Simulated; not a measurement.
# Co3W: the cost of one run

Computed with an electronic-structure code (DFT PBE, scalar-relativistic, plane waves, PAW, unless a step's input says otherwise).

2 further runs of the same task are left out: 2 set aside as unsound or not needed.

## (1) Starting point

The structure is cubic, space group Pm-3m (No. 221). The conventional cell has a = 3.595 Å, b = 3.595 Å, c = 3.595 Å, α = 90.00°, β = 90.00°, γ = 90.00°. Around Co (site symmetry 4/mmm) lie 8 Co at 2.54 Å and 4 W at 2.54 Å. W (site symmetry m-3m) is surrounded by 12 Co at 2.54 Å.

Structure file:

```cif
data_structure
_symmetry_space_group_name_H-M 'P 1'
_symmetry_Int_Tables_number 1
_cell_length_a 3.5952
_cell_length_b 3.5952
_cell_length_c 3.5952
_cell_angle_alpha 90.000
_cell_angle_beta 90.000
_cell_angle_gamma 90.000
_cell_volume 46.47
loop_
_atom_site_label
_atom_site_type_symbol
_atom_site_fract_x
_atom_site_fract_y
_atom_site_fract_z
_atom_site_occupancy
Co1 Co 0.50000 0.50000 0.00000 1
Co2 Co 0.50000 0.00000 0.50000 1
Co3 Co 0.00000 0.50000 0.50000 1
W1 W 0.00000 0.00000 0.00000 1
```

It goes back to an entry of the Materials Project, which need not be the stable form.

It is the result of an earlier relaxation at this level (volume 11.62 Å³/atom; gap on the mesh: none (metal), site moments up to 0.3 μB).

## (2) Zero of energy

Reference values: F = -25763.5020 eV; pressure -0.10 GPa; largest force 0.000 eV/Å; gap on the mesh none (metal). It was computed beforehand with the settings of the runs below.

## (3) Setting up freezing in a mode

Mode 7 of the phonon run on this cell, counted from the lowest, is frozen in: each atom moves by x times its row below, so x is the largest displacement.

```
atom     ux      uy      uz
 Co1  0.000  -0.707   0.000
 Co2  0.000   0.000  -0.707
 Co3  0.000   0.707   0.707
  W4  0.000   0.000   0.000
```

## (4) At x = -0.120 Å

File input.yaml:

```yaml
crystal:
  lattice:
    - [3.5951579354, 0.0, 0.0]
    - [0.0, 3.5951579354, 0.0]
    - [0.0, 0.0, 3.5951579354]
  atoms:
    - { symbol: Co, position: [0.5, 0.5236019711, 0.0], spin: -0.36 }
    - { symbol: Co, position: [0.5, 0.0, 0.5236019711], spin: -0.36 }
    - { symbol: Co, position: [0.0, 0.4763980289, 0.4763980289], spin: -0.36 }
    - { symbol: W, position: [0.0, 0.0, 0.0], spin: 0.11 }
basis:
  ecutwfc: 420
kpoints:
  mp_grid: { grid: [14, 14, 14] }
hamiltonian:
  xc: pbe
scf:
  occupations: { method: gaussian, width: 0.15 }
output:
  forces: true
  stress: true
  eigenvalues: true
  populations: true
magnetization:
  spin_polarized: true
```

Run with:

```
> dft run input.yaml --threads 2 --pin off --max-ram 5120MiB --backend cpu --events-out ev --progress --plain --runs-dir out
```

What time and memory should one allow on 2 threads of Intel Xeon at 2.70GHz, shared host?

About 4.2 min, with a peak of 1.5 GiB.
